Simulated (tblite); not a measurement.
**[C4FeO4]2− (SMILES [O+]#[C-]->[Fe-2](<-[C-]#[O+])(<-[C-]#[O+])<-[C-]#[O+]) at GFN2-xTB**

What is the energy change on altering one bond length of [C4FeO4]2− at GFN2-xTB? The job is set up through a Python script.

The results are computed with tblite 0.8.0.

5 further runs of the same task are left out: 3 that didn't finish, 2 set aside as unsound or not needed.

### 1 The molecule

[C4FeO4]2−: 9 atoms, total charge -2, spin state singlet. SMILES: `[O+]#[C-]->[Fe-2](<-[C-]#[O+])(<-[C-]#[O+])<-[C-]#[O+]`. 

Bond lengths: Fe1–C2 1.746 Å, C2–O3 1.189 Å, Fe1–C4 1.747 Å, C4–O5 1.188 Å, Fe1–C6 1.746 Å, C6–O7 1.189 Å, Fe1–C8 1.746 Å, C8–O9 1.188 Å. Angles: Fe1–C2–O3 179.7°, C2–Fe1–C4 109.6°, C2–Fe1–C6 109.1°, C2–Fe1–C8 109.4°, C4–Fe1–C6 109.7°, C4–Fe1–C8 109.7°, C6–Fe1–C8 109.4°, Fe1–C4–O5 179.9°, Fe1–C6–O7 179.8°, Fe1–C8–O9 179.8°.

### 2 Energy and one-electron properties at GFN2-xTB

calc.py

```python
import json
import numpy as np
from tblite.interface import Calculator
from tblite.interface import symbols_to_numbers

geometry = """
Fe     0.004900    -0.001900    -0.002820
C      0.002780    -0.006590     1.743180
O     -0.004270    -0.005790     2.931740
C      1.651160    -0.003020    -0.586410
O      2.772100    -0.004840    -0.981380
C     -0.819500     1.427900    -0.572390
O     -1.383640     2.400770    -0.956900
C     -0.827040    -1.421540    -0.587550
O     -1.396490    -2.384990    -0.987470
"""
lines = [l.split() for l in geometry.strip().splitlines()]
symbols = [l[0] for l in lines]
numbers = np.array(symbols_to_numbers(symbols))
positions = np.array([l[1:4] for l in lines], float) / 0.5291772

tb = Calculator("GFN2-xTB", numbers, positions, charge=-2, uhf=0)
tb.add("bond-orders")
tb.add("molecular-multipoles")
result = tb.singlepoint()

thr = 0.3
print(f"Energy: {result.get('energy') * 2625.4996:.8f} kJ/mol")
eps = np.atleast_2d(result.get("orbital-energies")) * 27.211386
occ = np.atleast_2d(result.get("orbital-occupations"))
filled = occ.sum(axis=0) if eps.shape[0] == 1 else occ[0]
homo = np.nonzero(filled > 0.5)[0].max()
print("  MO   occupation   energy/eV")
for i in range(max(0, homo - 4), min(eps.shape[1], homo + 5)):
    print(f"{i + 1:4d} {filled[i]:10.4f} {eps[0, i]:12.4f}")
mu = result.get("dipole") * 2.541746
print(f"dipole: {np.linalg.norm(mu):.4f} D, components " + " ".join(f"{c:.4f}" for c in mu))
q = result.get("charges")
print("atom     charge    atomic energy/Eh")
for i, (s, e) in enumerate(zip(symbols, result.get("energies"))):
    print(f"{s:<2}{i + 1:<3} {q[i]:9.4f} {e:14.6f}")
bo = result.get("bond-orders")
bo = bo[..., 0] if bo.ndim == 3 else bo
print("Wiberg-Mayer bond orders above {}:".format(thr))
for i in range(len(symbols)):
    for k in range(i):
        if bo[i, k] > thr:
            print(f"  {symbols[k]}{k + 1}-{symbols[i]}{i + 1}  {bo[i, k]:.3f}")
print("traceless quadrupole (xx xy yy xz yz zz, e bohr^2):", np.round(result.get("quadrupole"), 4))
out = {k: np.asarray(result.get(k)).tolist() for k in ("energy", "gradient", "charges", "dipole", "orbital-energies", "orbital-occupations", "bond-orders", "energies", "quadrupole")}
out.update(symbols=symbols, positions=(positions * 0.529177210903).tolist())
json.dump(out, open("results.json", "w"))
```

Command:

```console
$ python calc.py
```

The program printed:

```text
------------------------------------------------------------
  cycle        total energy    energy error   density error
------------------------------------------------------------
      1     -27.68101556782  -2.7942627E+01   4.1453934E-01
      2     -28.21697640527  -5.3596084E-01   1.5470479E-01
      3     -28.22470861304  -7.7322078E-03   9.9098398E-02
      4     -28.21023912710   1.4469486E-02   6.0441574E-02
      5     -28.23618625785  -2.5947131E-02   1.3377079E-02
      6     -28.23749730041  -1.3110426E-03   5.7341295E-03
      7     -28.23771679582  -2.1949541E-04   1.6736251E-03
      8     -28.23774209048  -2.5294655E-05   3.0066816E-04
      9     -28.23774262482  -5.3434593E-07   1.7166612E-04
     10     -28.23774282079  -1.9597039E-07   4.1053760E-05
     11     -28.23774283082  -1.0030885E-08   1.4347355E-05
------------------------------------------------------------

 total:                                   0.009 sec
Energy: -74138.18250723 kJ/mol
  MO   occupation   energy/eV
  21     2.0000      -0.3584
  22     2.0000      -0.3575
  23     2.0000      -0.1951
  24     2.0000      -0.1922
  25     2.0000      -0.1907
  26     0.0000       2.7363
  27     0.0000       2.7367
  28     0.0000       2.7401
  29     0.0000       3.9372
dipole: 0.0156 D, components -0.0107 0.0013 0.0113
atom     charge    atomic energy/Eh
Fe1     -0.8210      -3.445916
C 2      0.1487      -2.094678
O 3     -0.4433      -4.103236
C 4      0.1483      -2.094743
O 5     -0.4434      -4.103282
C 6      0.1487      -2.094705
O 7     -0.4433      -4.103228
C 8      0.1486      -2.094719
O 9     -0.4433      -4.103236
Wiberg-Mayer bond orders above 0.3:
  Fe1-C2  1.545
  C2-O3  1.827
  Fe1-C4  1.545
  C4-O5  1.827
  Fe1-C6  1.545
  C6-O7  1.827
  Fe1-C8  1.545
  C8-O9  1.827
traceless quadrupole (xx xy yy xz yz zz, e bohr^2): [-0.145   0.0275  0.0747  0.1203 -0.2004  0.0703]
```

It took 0.18 s on 1 thread of Intel Xeon 6975P-C (Granite Rapids), shared host.

Atomic charges (e):

```tsv
atom	Mulliken
Fe1	-0.821
C2	+0.149
O3	-0.443
C4	+0.148
O5	-0.443
C6	+0.149
O7	-0.443
C8	+0.149
O9	-0.443
```

### 3 The distorted shape

script.py

```python
"""GFN2-xTB single point with population analysis"""
import json
import numpy as np
from tblite.interface import Calculator

symbols = ["Fe", "C", "O", "C", "O", "C", "O", "C", "O"]
numbers = np.array([26, 6, 8, 6, 8, 6, 8, 6, 8])
positions = np.array([
    [0.004900, -0.001900, -0.002820],
    [0.002780, -0.006590, 1.743180],
    [-0.007090, -0.005470, 3.407150],
    [1.651160, -0.003020, -0.586410],
    [2.772100, -0.004840, -0.981380],
    [-0.819500, 1.427900, -0.572390],
    [-1.383640, 2.400770, -0.956900],
    [-0.827040, -1.421540, -0.587550],
    [-1.396490, -2.384990, -0.987470],
]) / 0.529177210903

calc = Calculator("GFN2-xTB", numbers, positions, charge=-2, uhf=0)
calc.add("bond-orders")
calc.add("molecular-multipoles")
res = calc.singlepoint()

thr = 0.3
print(f"E(total): {res.get('energy') * 627.5095:.8f} kcal/mol")
eps = np.atleast_2d(res.get("orbital-energies")) * 27.211386
occ = np.atleast_2d(res.get("orbital-occupations"))
filled = occ.sum(axis=0) if eps.shape[0] == 1 else occ[0]
homo = np.nonzero(filled > 0.5)[0].max()
print(f"HOMO {eps[0, homo]:.4f} eV")
if homo + 1 < eps.shape[1]:
    print(f"LUMO {eps[0, homo + 1]:.4f} eV, gap {eps[0, homo + 1] - eps[0, homo]:.4f} eV")
mu = res.get("dipole") * 2.541746
print(f"|mu|: {np.linalg.norm(mu):.4f} D, components " + " ".join(f"{c:.4f}" for c in mu))
q = res.get("charges")
print("atom     charge    atomic energy/Eh")
for i, (s, e) in enumerate(zip(symbols, res.get("energies"))):
    print(f"{s:<2}{i + 1:<3} {q[i]:9.4f} {e:14.6f}")
bo = res.get("bond-orders")
bo = bo[..., 0] if bo.ndim == 3 else bo
print("Bond orders above {}:".format(thr))
for i in range(len(symbols)):
    for k in range(i):
        if bo[i, k] > thr:
            print(f"  {symbols[k]}{k + 1}-{symbols[i]}{i + 1}  {bo[i, k]:.3f}")
print("traceless quadrupole (xx xy yy xz yz zz, e bohr^2):", np.round(res.get("quadrupole"), 4))
out = {k: np.asarray(res.get(k)).tolist() for k in ("energy", "gradient", "charges", "dipole", "orbital-energies", "orbital-occupations", "bond-orders", "energies", "quadrupole")}
out.update(symbols=symbols, positions=(positions * 0.529177210903).tolist())
json.dump(out, open("results.json", "w"))
```

Command:

```console
$ python script.py
```

The program printed:

```text
------------------------------------------------------------
  cycle        total energy    energy error   density error
------------------------------------------------------------
      1     -27.20759721252  -2.7426953E+01   4.3006093E-01
      2     -27.74582238581  -5.3822517E-01   2.6420628E-01
      3     -27.57049794147   1.7532444E-01   2.4304794E-01
      4     -27.92471649542  -3.5421855E-01   1.7000566E-01
      5     -27.76254746167   1.6216903E-01   1.5830580E-01
      6     -28.10635694836  -3.4380949E-01   4.0246358E-02
      7     -28.11322064714  -6.8636988E-03   1.8210583E-02
      8     -28.11194012158   1.2805256E-03   1.6633007E-02
      9     -28.11472512767  -2.7850061E-03   6.1260142E-03
     10     -28.11493404544  -2.0891778E-04   2.8915992E-03
     11     -28.11498446639  -5.0420946E-05   2.0061813E-03
     12     -28.11500384763  -1.9381241E-05   1.5970296E-03
     13     -28.11503810352  -3.4255890E-05   3.7814711E-04
     14     -28.11503853695  -4.3342841E-07   1.3632935E-04
     15     -28.11503866095  -1.2399909E-07   6.7988913E-05
     16     -28.11503868591  -2.4963462E-08   3.2975219E-05
     17     -28.11503869000  -4.0861750E-09   8.4437574E-06
------------------------------------------------------------

 total:                                   0.007 sec
E(total): -17642.45387084 kcal/mol
HOMO -1.0534 eV
LUMO 1.2314 eV, gap 2.2848 eV
|mu|: 6.3436 D, components 0.0059 0.0113 -6.3436
atom     charge    atomic energy/Eh
Fe1     -0.6305      -3.443233
C 2      0.0470      -2.005392
O 3     -0.6863      -4.094919
C 4      0.1543      -2.093036
O 5     -0.3982      -4.097565
C 6      0.1549      -2.092960
O 7     -0.3978      -4.097443
C 8      0.1546      -2.092989
O 9     -0.3980      -4.097502
Bond orders above 0.3:
  Fe1-C2  1.848
  C2-O3  1.460
  Fe1-C4  1.492
  C4-O5  1.872
  Fe1-C6  1.492
  C6-O7  1.872
  Fe1-C8  1.492
  C8-O9  1.872
traceless quadrupole (xx xy yy xz yz zz, e bohr^2): [  8.3678   0.0198   8.5712   0.2185  -0.1039 -16.9389]
```

It took 0.12 s on 1 thread of Intel Xeon 6975P-C (Granite Rapids), shared host.

Atomic charges (e):

```tsv
atom	Mulliken
Fe1	-0.631
C2	+0.047
O3	-0.686
C4	+0.154
O5	-0.398
C6	+0.155
O7	-0.398
C8	+0.155
O9	-0.398
```

### 4 Outcome

At GFN2-xTB:

```
                                                         quantity         value
                                        first shape: total energy  -28.23774 Eh
                                         first shape: HOMO energy      -0.19 eV
                                         first shape: LUMO energy       2.74 eV
                                       first shape: HOMO–LUMO gap       2.93 eV
                            first shape: largest force on an atom    1.022 eV/Å
                                    distorted shape: total energy  -28.11504 Eh
                                     distorted shape: HOMO energy      -1.05 eV
                                     distorted shape: LUMO energy       1.23 eV
                                   distorted shape: HOMO–LUMO gap       2.28 eV
                        distorted shape: largest force on an atom    8.955 eV/Å
energy change with the C2–O3 bond stretched from 1.189 to 1.664 Å      3.339 eV
```

What this shows: With the C2–O3 bond stretched from 1.189 to 1.664 Å the energy rises by 3.34 eV (77 kcal/mol). The first shape isn't relaxed at this level, so the change isn't measured from a minimum. The largest force (first shape) is 1.02 eV/Å: the shape isn't a stationary point for this species at this level. Mulliken charges (distorted shape) run from -0.69 on O3 to +0.15 on C6.
